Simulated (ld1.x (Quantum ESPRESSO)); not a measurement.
**Er: generating and testing a TM potential**

Task: generate the file, and judge it by its errors in other configurations, its logarithmic derivatives, its ghosts and its cutoff.

Method: ld1.x (Quantum ESPRESSO) 7.5, PBE, scalar-relativistic.

## Step 1: Settings

Typed settings, in words:

```json
{"element": "erbium (Er, Z = 68)", "type": "norm-conserving Troullier–Martins (Kleinman–Bylander form)", "frozen core": "[Xe]", "valence charge": "14", "reference configuration": "4f12 5d0 6s2 6p0", "partial waves": "6s (bound): rc 3.55 bohr; 6p (bound, empty): rc 4.15 bohr; 5d (bound, empty): rc 2.50 bohr; 4f (bound): rc 1.00 bohr", "local potential": "all-electron potential smoothed inside 0.75 bohr (lloc = -2)", "core correction": "a·sin(br)/r model core inside 0.55 bohr"}
```

An earlier all-electron run gives the scale for the radii.

All-electron outer shells of the reference configuration (PBE, scalar-relativistic, ld1.x):

| shell | level (eV) | outermost node (bohr) | outermost maximum (bohr) |
| --- | --- | --- | --- |
| 5s | -51.86 | 0.60 | 1.11 |
| 5p | -26.38 | 0.65 | 1.28 |
| 6s | -3.83 | 1.52 | 3.38 |
| 4f | -3.13 | – | 0.51 |
| 6p | -1.13 | 1.87 | 4.74 |
| 5d | -0.91 | 0.73 | 2.10 |

## Step 2: Generating the potential

Er.in reads:

```
 &input
   title='Er', zed=68., rel=1, dft='PBE', iswitch=3,
   config='[Xe] 4f12 5d0 6s2 6p0',
   nld=4, rlderiv=4.50, eminld=-2.0, emaxld=5.0, deld=0.02
 /
 &inputp
   pseudotype=2, tm=.true., lloc=-2, rcloc=0.75,
   nlcc=.true., rcore=0.55,
   file_pseudopw='Er.UPF', file_wfcaegen='ae.wfc', file_wfcncgen='nc.wfc', file_beta='beta', file_chi='chi'
 /
4
6S  1  0   2.00   0.00  3.55  3.55  0.0
6P  2  1   0.00   0.00  4.15  4.15  0.0
5D  3  2   0.00   0.00  2.50  2.50  0.0
4F  4  3  12.00   0.00  1.00  1.00  0.0
 &test
   configts(1)='4f12 5d0 6s2 6p0'
 /
```

The run is started by

```bash
$ ld1.x < Er.in > Er.out
```

What the program wrote to Er.out (without the banner and most projector matrices):

```text
     Program LD1 v.7.5
     --------------------------- All-electron run ----------------------------

     Er
     scalar relativistic calculation

     atomic number is 68.00
     dft =PBE   lsd =0 sic =0 latt =0  beta=0.20 tr2=1.0E-14
     Exchange-correlation= PBE
                           (   1   4   3   4   0   0   0)
     mesh =1267 r(mesh) = 100.03222 a.u. xmin = -7.00 dx = 0.01250
     1 Ry =  13.60569312 eV, c = 137.03599908

     n l     nl                  e(Ry)          e(Ha)          e(eV)
     1 0     1S 1( 2.00)     -4217.1390     -2108.5695    -57377.0984
     2 0     2S 1( 2.00)      -708.4555      -354.2277     -9639.0275
     2 1     2P 1( 6.00)      -626.5417      -313.2708     -8524.5339
     3 0     3S 1( 2.00)      -158.7371       -79.3686     -2159.7284
     3 1     3P 1( 6.00)      -133.8243       -66.9122     -1820.7729
     4 0     4S 1( 2.00)       -31.3107       -15.6554      -426.0042
     4 1     4P 1( 6.00)       -23.1195       -11.5597      -314.5563
     3 2     3D 1(10.00)      -102.6649       -51.3324     -1396.8267
     5 0     5S 1( 2.00)        -3.8116        -1.9058       -51.8596
     5 1     5P 1( 6.00)        -1.9391        -0.9695       -26.3823
     4 2     4D 1(10.00)       -12.1529        -6.0764      -165.3484
     4 3     4F 1(12.00)        -0.2304        -0.1152        -3.1351
     5 2     5D 1( 0.00)        -0.0672        -0.0336        -0.9139
     6 0     6S 1( 2.00)        -0.2816        -0.1408        -3.8307
     6 1     6P 1( 0.00)        -0.0833        -0.0416        -1.1331

     final scf error:  7.5E-15 reached in  36 iterations

     Etot =  -26172.745710 Ry,  -13086.372855 Ha, -356098.346315 eV

     Ekin =   28379.594836 Ry,   14189.797418 Ha,  386124.058287 eV
     Encl =  -64237.700355 Ry,  -32118.850178 Ha, -873998.437961 eV
     Eh   =   10240.621545 Ry,    5120.310772 Ha,  139330.754124 eV
     Exc  =    -555.261735 Ry,    -277.630867 Ha,   -7554.720765 eV

     normalization and overlap integrals

     s(1S/1S) =  1.000000  <r> =   0.0204  <r2> =    0.0006  r(max) =   0.0128
     s(2S/2S) =  1.000000  <r> =   0.0865  <r2> =    0.0088  r(max) =   0.0728
     s(2P/2P) =  1.000000  <r> =   0.0767  <r2> =    0.0072  r(max) =   0.0596
     s(3S/3S) =  1.000000  <r> =   0.2253  <r2> =    0.0580  r(max) =   0.2081
     s(3P/3P) =  1.000000  <r> =   0.2245  <r2> =    0.0584  r(max) =   0.2030
     s(4S/4S) =  1.000000  <r> =   0.5081  <r2> =    0.2915  r(max) =   0.4750
     s(4P/4P) =  1.000000  <r> =   0.5390  <r2> =    0.3307  r(max) =   0.4931
     s(3D/3D) =  1.000000  <r> =   0.2038  <r2> =    0.0487  r(max) =   0.1662
     s(5S/5S) =  1.000000  <r> =   1.2532  <r2> =    1.7706  r(max) =   1.1113
     s(5P/5P) =  1.000000  <r> =   1.4970  <r2> =    2.5602  r(max) =   1.2751
     s(4D/4D) =  1.000000  <r> =   0.5837  <r2> =    0.3958  r(max) =   0.5120
     s(4F/4F) =  1.000000  <r> =   0.8327  <r2> =    0.9773  r(max) =   0.5120
     s(5D/5D) =  1.000000  <r> =   3.6848  <r2> =   17.9426  r(max) =   2.1022
     s(6S/6S) =  1.000000  <r> =   4.0183  <r2> =   18.4506  r(max) =   3.3804
     s(6P/6P) =  1.000000  <r> =   5.8984  <r2> =   40.3831  r(max) =   4.7374

     ------------------------ End of All-electron run ------------------------

     --------------------- Generating NC pseudopotential ---------------------

      Generating local potential from pseudized AE potential:
      Matching radius rcloc =   0.7500
      Enforcing V''(0)=0 (lloc=-2)

      Local pseudo, rcloc= 0.745 Estimated cut-off energy=    56.64 Ry

      Computing core charge for nlcc:

       r > 0.55 : true rho core
       r < 0.55 : rho core = a sin(br)/r    a= 103.98  b=   4.27

      Integrated core pseudo-charge :  29.85

      Wfc   6S  rcut= 3.510  Using Troullier-Martins method

      Wfc   6P  rcut= 4.181  Using Troullier-Martins method

      Wfc   5D  rcut= 2.473  Using Troullier-Martins method

      Wfc   4F  rcut= 1.006  Using Troullier-Martins method

     ------------------- End of pseudopotential generation -------------------

     [... the all-electron block is printed once more ...]


     Computing logarithmic derivative in   4.47838
     Computing logarithmic derivative in   4.47838
     Computing the partial wave expansion
     R is outside the sphere for l=    0 j= 0.00
     R is outside the sphere for l=    1 j= 0.00
     R is outside the sphere for l=    2 j= 0.00
     R is outside the sphere for l=    3 j= 0.00

     ---------------------- Testing the pseudopotential ----------------------

     Er
     scalar relativistic calculation

     atomic number is 68.00   valence charge is 14.00
     dft =PBE   lsd =0 sic =0 latt =0  beta=0.20 tr2=1.0E-14
     mesh =1267 r(mesh) = 100.03222 xmin = -7.00 dx = 0.01250

     n l     nl             e AE (Ry)        e PS (Ry)    De AE-PS (Ry)
     4 3     4F   1(12.00)       -0.23043       -0.23037       -0.00005
     3 2     5D   1( 0.00)       -0.06717       -0.06717       -0.00000
     1 0     6S   1( 2.00)       -0.28155       -0.28155        0.00000
     2 1     6P   1( 0.00)       -0.08328       -0.08328       -0.00000

     eps = 3.6E-15  iter =  9

     Etot =  -26172.745710 Ry,  -13086.372855 Ha, -356098.346315 eV
     Etotps =  -264.943255 Ry,    -132.471628 Ha,   -3604.736628 eV

     Ekin =     456.716719 Ry,     228.358360 Ha,    6213.947529 eV
     Encl =    -626.898533 Ry,    -313.449266 Ha,   -8529.389059 eV
     Ehrt =     175.356689 Ry,      87.678345 Ha,    2385.849303 eV
     Ecxc =    -132.350304 Ry,     -66.175152 Ha,   -1800.717621 eV
     (Ecc =     -88.827116 Ry,     -44.413558 Ha,   -1208.554486 eV)
     Epseu=    -137.767827 Ry,     -68.883914 Ha,   -1874.426781 eV

     ---------------------- End of pseudopotential test ----------------------
```

Wall time 2.1 s (1 thread of Neoverse-V2, shared host). (Generation and the later configuration tests together.)

All-electron and pseudo partial waves u(r) = r·R(r), from the program's wave files:

```csv
r (bohr),6p AE,6p PS
0.208,-0.0453,0.0014
0.415,0.0966,0.0054
0.622,0.0097,0.0122
0.830,-0.1097,0.0220
1.038,-0.1669,0.0349
1.245,-0.1651,0.0510
1.453,-0.1255,0.0706
1.660,-0.0666,0.0938
1.868,-0.0001,0.1207
2.075,0.0664,0.1509
2.282,0.1294,0.1841
2.490,0.1872,0.2196
2.698,0.2389,0.2562
2.905,0.2840,0.2922
3.113,0.3232,0.3265
3.320,0.3564,0.3574
3.528,0.3840,0.3843
3.735,0.4062,0.4062
3.943,0.4232,0.4232
4.150,0.4356,0.4356
4.358,0.4436,0.4436
4.565,0.4478,0.4478
4.773,0.4487,0.4487
4.980,0.4467,0.4467
5.188,0.4422,0.4422
5.395,0.4358,0.4358
```

(Part 1 of 2 ends here.)
